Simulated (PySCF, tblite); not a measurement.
**C5H7PSi: geometry, infrared bands and NMR shifts**

Aim: predict the infrared bands and NMR shifts of C5H7PSi (`[SiH3]c1cccpc1`).

Programs: tblite 0.8.0 and PySCF 2.14.0, with density-fitted response routines of our own. Each step states its level of theory. These are calculated values for one molecule in the gas phase, unless marked as measured. Atoms are numbered from 0 throughout.

## (1) The starting structure

14 atoms, charge 0, multiplicity 1; geometry from: force field or distance geometry start.

Bonds of the start (Å): Si0–C1 1.88, C1–C2 1.43, C2–C3 1.40, C3–C4 1.38, C4–P5 1.83, P5–C6 1.83, C6–C1 1.40, Si0–H7 1.49, Si0–H8 1.49, Si0–H9 1.48, C2–H10 1.10, C3–H11 1.10, C4–H12 1.08, C6–H13 1.08.

## (2) Relaxing the molecule with GFN2-xTB

What the job is given:

```
{"job": {"kind": "relax", "xc": "GFN2-xTB", "basis": "xTB"}, "charge": 0, "multiplicity": 1}
Si    -2.353600    -0.238200    -0.084700
C     -0.511000     0.136800    -0.015600
C      0.415100    -0.954900    -0.049000
C      1.804200    -0.807500    -0.012800
C      2.484200     0.392000     0.102000
P      1.646500     2.021400     0.176400
C     -0.100700     1.474800     0.090800
H     -3.105400     0.825900     0.647800
H     -2.629700    -1.561900     0.535800
H     -2.805300    -0.261100    -1.497400
H      0.016500    -1.972900    -0.131200
H      2.398300    -1.730900    -0.046000
H      3.566100     0.398900     0.135100
H     -0.825800     2.277200     0.126800
```

Run with:

```
$ OMP_NUM_THREADS=1 python probes_run.py task.json out
```

The driver reads the jobs from task.json and runs them one after another.

The log of the run:

```text
step      E/eV     max force
  0    -502.40748    2.871
  1    -502.62256    1.339
  2    -502.69668    0.804
  3    -502.72238    0.520
  4    -502.74313    0.225
  5    -502.74593    0.169
  6    -502.74985    0.186
  7    -502.75145    0.150
  8    -502.75293    0.059
  9    -502.75337    0.047
 10    -502.75371    0.044
 11    -502.75399    0.047
 12    -502.75432    0.057
 13    -502.75464    0.046
 14    -502.75488    0.035
 15    -502.75501    0.027
 16    -502.75508    0.026
 17    -502.75514    0.021
 18    -502.75519    0.023
 19    -502.75523    0.015
 20    -502.75525    0.012
 21    -502.75527    0.012
 22    -502.75529    0.015
 23    -502.75531    0.013
 24    -502.75533    0.014
 25    -502.75536    0.016
 26    -502.75540    0.022
 27    -502.75545    0.028
 28    -502.75549    0.020
 29    -502.75551    0.009
```

Along the way:

| step | energy from step 0 (eV) | largest force (eV/Å) |
| --- | --- | --- |
| 0 | 0.0000 | 2.8708 |
| 1 | -0.2151 | 1.3394 |
| 2 | -0.2892 | 0.8044 |
| 3 | -0.3149 | 0.5204 |
| 4 | -0.3356 | 0.2254 |
| 5 | -0.3384 | 0.1691 |
| 6 | -0.3424 | 0.1859 |
| 7 | -0.3440 | 0.1502 |
| 8 | -0.3454 | 0.0590 |
| 9 | -0.3459 | 0.0465 |
| 10 | -0.3462 | 0.0444 |
| 11 | -0.3465 | 0.0470 |
| 12 | -0.3468 | 0.0566 |
| 13 | -0.3472 | 0.0461 |
| 14 | -0.3474 | 0.0351 |
| 15 | -0.3475 | 0.0269 |
| 16 | -0.3476 | 0.0263 |
| 17 | -0.3477 | 0.0211 |
| 18 | -0.3477 | 0.0231 |
| 19 | -0.3477 | 0.0151 |
| 20 | -0.3478 | 0.0121 |
| 21 | -0.3478 | 0.0123 |
| 22 | -0.3478 | 0.0150 |
| 23 | -0.3478 | 0.0130 |
| 24 | -0.3478 | 0.0140 |
| 25 | -0.3479 | 0.0158 |
| 26 | -0.3479 | 0.0220 |
| 27 | -0.3480 | 0.0278 |
| 28 | -0.3480 | 0.0201 |
| 29 | -0.3480 | 0.0087 |

Close pairs (by a distance rule), those that changed most:

| bond | before (Å) | after (Å) | change (Å) |
| --- | --- | --- | --- |
| C4–P5 | 1.834 | 1.734 | -0.100 |
| P5–C6 | 1.833 | 1.734 | -0.099 |
| C1–C2 | 1.432 | 1.393 | -0.039 |
| Si0–H7 | 1.495 | 1.463 | -0.031 |
| Si0–H8 | 1.488 | 1.464 | -0.024 |
| Si0–H9 | 1.483 | 1.465 | -0.018 |
| C1–C6 | 1.404 | 1.386 | -0.018 |
| C3–H11 | 1.099 | 1.083 | -0.015 |

The final coordinates are the input of the step that follows.

## (3) Vibrational analysis with GFN2-xTB

What the job is given:

```
{"job": {"kind": "ir", "xc": "GFN2-xTB", "basis": "xTB"}, "charge": 0, "multiplicity": 1}
Si    -2.350526    -0.228942    -0.084274
C     -0.490463     0.114374     0.003306
C      0.405998    -0.950386    -0.047057
C      1.782194    -0.800669    -0.005195
C      2.414036     0.421079     0.091317
P      1.605933     1.953257     0.168229
C     -0.042734     1.422442     0.095043
H     -3.057787     0.830510     0.635828
H     -2.617277    -1.531958     0.527431
H     -2.760464    -0.238109    -1.491084
H      0.005001    -1.952344    -0.120541
H      2.394210    -1.693741    -0.047655
H      3.496617     0.442000     0.123337
H     -0.785416     2.212014     0.129150
```

The log of the run:

```text
mode    cm-1     km/mol
  1     -22.2      0.05
  2     125.8      0.15
  3     204.6      0.07
  4     238.6      0.28
  5     343.1      0.20
  6     359.7      5.48
  7     440.7      0.63
  8     527.0     60.46
  9     544.8     54.37
 10     619.7     23.87
 11     622.8      4.01
 12     725.8      4.35
 13     776.1    184.27
 14     780.6    156.91
 15     787.4    508.73
 16     833.2      0.49
 17     835.2      6.74
 18     874.5      0.02
 19     878.3      1.30
 20     923.3     39.46
 21     926.2      0.08
 22    1105.1     10.44
 23    1159.7      3.93
 24    1214.6      0.71
 25    1270.9      5.37
 26    1340.3      1.68
 27    1383.3      4.67
 28    1508.9      2.43
 29    1532.5      0.25
 30    2249.2    332.29
 31    2259.9    275.89
 32    2266.5    282.76
 33    3019.9     17.21
 34    3031.7     21.80
 35    3043.0     39.87
 36    3061.1     47.38
```

The strongest bands and the atoms that carry them (share of the mass-weighted mode):

| cm⁻¹ | km/mol | atoms |
| --- | --- | --- |
| 527 | 60.5 | H9 39 %, H8 14 % |
| 545 | 54.4 | H7 43 %, H8 38 %, Si0 11 % |
| 776 | 184.3 | H8 50 %, H7 32 %, H9 14 % |
| 781 | 156.9 | H9 55 %, H7 29 %, H8 12 % |
| 787 | 508.7 | H7 34 %, H8 32 %, H9 22 % |
| 2249 | 332.3 | H9 96 % |
| 2260 | 275.9 | H8 96 % |
| 2266 | 282.8 | H7 96 % |

## (4) Chemical shifts: PBE0/pcSseg-1

Settings changed since step 3:

```diff
@@ -1,2 +1,2 @@
-{"job": {"kind": "ir", "xc": "GFN2-xTB", "basis": "xTB"}, "charge": 0, "multiplicity": 1}
+{"job": {"kind": "nmr", "xc": "PBE0", "basis": "pcSseg-1"}, "charge": 0, "multiplicity": 1}
 Si    -2.350526    -0.228942    -0.084274
```

Method: GIAO PBE0/pcSseg-1 NMR shielding, non-relativistic, gas phase.

The log of the run:

```text
coarse grid: 13024 points
cycle   1  E = -824.9583357924  dE =  9.407e-01  |g| = 3.267e-01  |ddm| = 3.793e+00
cycle   2  E = -824.9384212117  dE =  1.991e-02  |g| = 4.187e-01  |ddm| = 7.776e-01
cycle   3  E = -824.9859711296  dE = -4.755e-02  |g| = 6.816e-02  |ddm| = 5.648e-01
cycle   4  E = -824.9872100472  dE = -1.239e-03  |g| = 3.530e-02  |ddm| = 1.511e-01
cycle   5  E = -824.9875696484  dE = -3.596e-04  |g| = 1.107e-02  |ddm| = 4.964e-02
cycle   6  E = -824.9876012568  dE = -3.161e-05  |g| = 2.994e-03  |ddm| = 1.444e-02
cycle   7  E = -824.9876031379  dE = -1.881e-06  |g| = 1.202e-03  |ddm| = 4.065e-03
final grid: 117496 points
cycle   8  E = -825.0291036188  dE = -1.676e-05  |g| = 7.803e-03  |ddm| = 3.016e-02
cycle   9  E = -825.0290763610  dE =  2.726e-05  |g| = 1.238e-02  |ddm| = 2.182e-02
cycle  10  E = -825.0291202353  dE = -4.387e-05  |g| = 1.267e-03  |ddm| = 1.558e-02
cycle  11  E = -825.0291206917  dE = -4.564e-07  |g| = 4.299e-04  |ddm| = 1.865e-03
cycle  12  E = -825.0291207429  dE = -5.119e-08  |g| = 9.433e-05  |ddm| = 5.633e-04
cycle  13  E = -825.0291207451  dE = -2.234e-09  |g| = 3.966e-05  |ddm| = 1.639e-04
cycle  14  E = -825.0291207455  dE = -3.472e-10  |g| = 1.909e-05  |ddm| = 5.993e-05
converged SCF energy = -825.0291207455

GIAO shielding tensors (ppm)
atom      isotropic    diamagn.    paramagn.     s11        s22        s33       span
  0 Si     412.798     881.126    -468.328    354.333    422.621    461.441    107.108
  1 C       44.860     259.039    -214.179    -57.132     -2.859    194.571    251.703
  2 C       46.600     255.123    -208.523    -62.664     29.512    172.951    235.614
  3 C       49.998     253.106    -203.108    -65.316     34.965    180.345    245.661
  4 C       20.424     263.752    -243.328   -149.867     26.197    184.940    334.807
  5 P       86.475     967.173    -880.698   -192.736    -73.639    525.801    718.536
  6 C       13.597     260.213    -246.616   -161.428     25.689    176.531    337.958
  7 H       27.168      29.202      -2.034     23.219     26.409     31.874      8.654
  8 H       27.159      29.306      -2.147     23.142     26.417     31.918      8.775
  9 H       26.946      28.891      -1.945     24.455     24.564     31.820      7.365
 10 H       23.720      33.101      -9.381     19.431     22.946     28.784      9.353
 11 H       23.572      30.320      -6.748     19.422     24.131     27.163      7.742
 12 H       22.432      29.515      -7.083     19.470     20.818     27.008      7.538
 13 H       22.189      32.078      -9.889     17.968     19.771     28.828     10.860
```

Wall time 78 s (1 thread, shared host).

The references, computed at this level on geometries of the same kind, shield at (ppm): 1H TMS 31.72, 13C TMS 186.9, 29Si TMS 349.2, 31P H3PO4 318.4. Their shielding less the atom's gives the shift. The references are single molecules in the gas phase. Atoms listed in one row are averaged.

| atoms | environment | σ (ppm) | δ (ppm) | δ scaled to CDCl3 |
| --- | --- | --- | --- | --- |
| C6 | aromatic CH | 13.6 | 173.3 | 167.3 |
| C4 | aromatic CH | 20.4 | 166.5 | 160.6 |
| C1 | substituted aromatic carbon | 44.9 | 142.1 | 136.7 |
| C2 | aromatic CH | 46.6 | 140.3 | 135.0 |
| C3 | aromatic CH | 50.0 | 136.9 | 131.7 |
| H13 | hydrogen on an aromatic CH | 22.19 | 9.53 | 9.09 |
| H12 | hydrogen on an aromatic CH | 22.43 | 9.29 | 8.86 |
| H11 | hydrogen on an aromatic CH | 23.57 | 8.15 | 7.78 |
| H10 | hydrogen on an aromatic CH | 23.72 | 8.00 | 7.64 |
| H7, H8, H9 | hydrogen on a silicon bonded to C | 27.09 | 4.63 | – |
| Si0 | silicon bonded to C, 3 H | 412.8 | -63.6 | – |
| P5 | phosphorus bonded to 2 C, in a 6-membered ring | 86.5 | 231.9 | – |

The scaled column applies a straight-line fit of computed shieldings to shifts measured in CDCl3 (root-mean-square error 0.16 ppm for H, 1.9 ppm for C).

The run also stored atomic charges by several schemes (e):

| atoms | Mulliken | IAO | Hirshfeld | ESP fit |
| --- | --- | --- | --- | --- |
| Si0 | 0.57 | 0.60 | 0.32 | 0.33 |
| C1 | -0.34 | -0.25 | -0.09 | -0.41 |
| C2 | -0.12 | -0.13 | -0.04 | 0.27 |
| C3 | -0.02 | -0.13 | -0.04 | -0.54 |
| C4 | -0.40 | -0.37 | -0.10 | 0.20 |
| P5 | 0.47 | 0.37 | 0.09 | -0.26 |
| C6 | -0.37 | -0.37 | -0.11 | 0.17 |

Mayer bond orders: Si0–C1 0.86, C1–C2 1.41, C2–C3 1.45, C3–C4 1.46, C4–P5 1.31, P5–C6 1.32, C6–C1 1.44.

Ring of atoms C1, C2, C3, C4, P5, C6: NICS(0) -6.7, NICS(1) -10.5, NICS(1)zz -26.6 ppm.

Orbitals, density, ELF and potential are computed afterwards from the orbital file.

Frontier orbitals at PBE0/pcSseg-1, with the share of their density that lies nearest to each atom:

| orbital | energy (eV) | lies on |
| --- | --- | --- |
| HOMO | -7.26 | P5 36 %; C2 22 %; C4, C6 about 11 % each |
| LUMO | -1.61 | P5 39 %; C2 18 %; C4 13 % |

ELF in a plane through or near 11 of the atoms.

Ten even steps from ' ' (0.00) to '@' (1.00):
```
                                                        
                                                        
                                                        
                            ..                          
            ..##@@**    --@@@@##    ..----..            
            ##@@@@@@--  **@@@@@@    ==%%%%**..          
            ##@@@@@@**::**@@@@##  ..%%@@@@%%--          
            ..%%@@%%==##====##::  ::##@@@@##--          
          ..  ..++----%%----##==++--  ..::--..          
      ..##@@##++##%%++++==%%**==@@--##**......          
      ==@@@@@@##**--==    ==::::%%##  ::::##==          
      --@@@@@@##--****..::**@@##++==::**@@@@%%..        
        ::==::--##++::--%%--::++..  ..%%@@@@%%::        
              ::==--**..@@==++@@%%..  --%%@@##..        
            ::##%%::--..++==@@@@@@%%    ..::            
            ++%%@@@@%%##--  %%@@@@%%                    
            ==%%@@@@@@##::  ..++++..                    
            ..++%%%%%%++..                              
                  ....                                  
                                                        
```
The map spans 12.2 Å across and 9.7 Å up, centred on the molecule. Atoms in the plane (x, y in Å): Si0 (2.4, 0.2), C1 (0.5, -0.1), C2 (-0.4, 1.0), C3 (-1.8, 0.8), C4 (-2.4, -0.4), P5 (-1.6, -1.9), C6 (0.0, -1.4), H10 (0.0, 2.0), H11 (-2.4, 1.7), H12 (-3.5, -0.4), H13 (0.7, -2.2).

On the surface of density 0.002 e/bohr³ the electrostatic potential runs from -0.73 V near P5 to 1.07 V near H10.

## (5) Summary of results

| quantity | value |
| --- | --- |
| strongest single infrared mode (GFN2-xTB) | 787 cm⁻¹, 509 km/mol |
| zero-point energy (GFN2-xTB) | 59.8 kcal/mol |
| 13C shifts against TMS (PBE0/pcSseg-1) | 173.3, 166.5, 142.1, 140.3, 136.9 ppm |
| 1H shifts against TMS (PBE0/pcSseg-1) | 9.53, 9.29, 8.15, 8.00, 4.63 ppm |
| 29Si shifts against TMS (PBE0/pcSseg-1) | -63.6 ppm |
| 31P shifts against H3PO4 (PBE0/pcSseg-1) | 231.9 ppm |
| surface potential, least and greatest | -0.73 V and 1.07 V |

**Reading.** The optimisation took 29 steps and gained 0.348 eV; among the bonded pairs, C4–P5 (with another pair as far) changed most, from 1.834 to 1.734 Å. The lowest mode is imaginary (22i cm⁻¹), so the xTB geometry is not a minimum. The strongest single mode, at 787 cm⁻¹, is carried by H7, H8, H9. GFN2-xTB is a fitted tight-binding method: band positions and strengths are rough. Its intensities can rank the bands wrongly. At PBE0/pcSseg-1: Shielding is most anisotropic at P5 (span 719 ppm, paramagnetic term -881 ppm). NICS(1)zz of -27 ppm above the planar ring from C1 marks a diatropic (aromatic) ring current. At PBE0/pcSseg-1, counted by nearest atom on the grid, the HOMO lies on P5 36 %; C2 22 %, the LUMO on P5 39 %; C2 18 %.
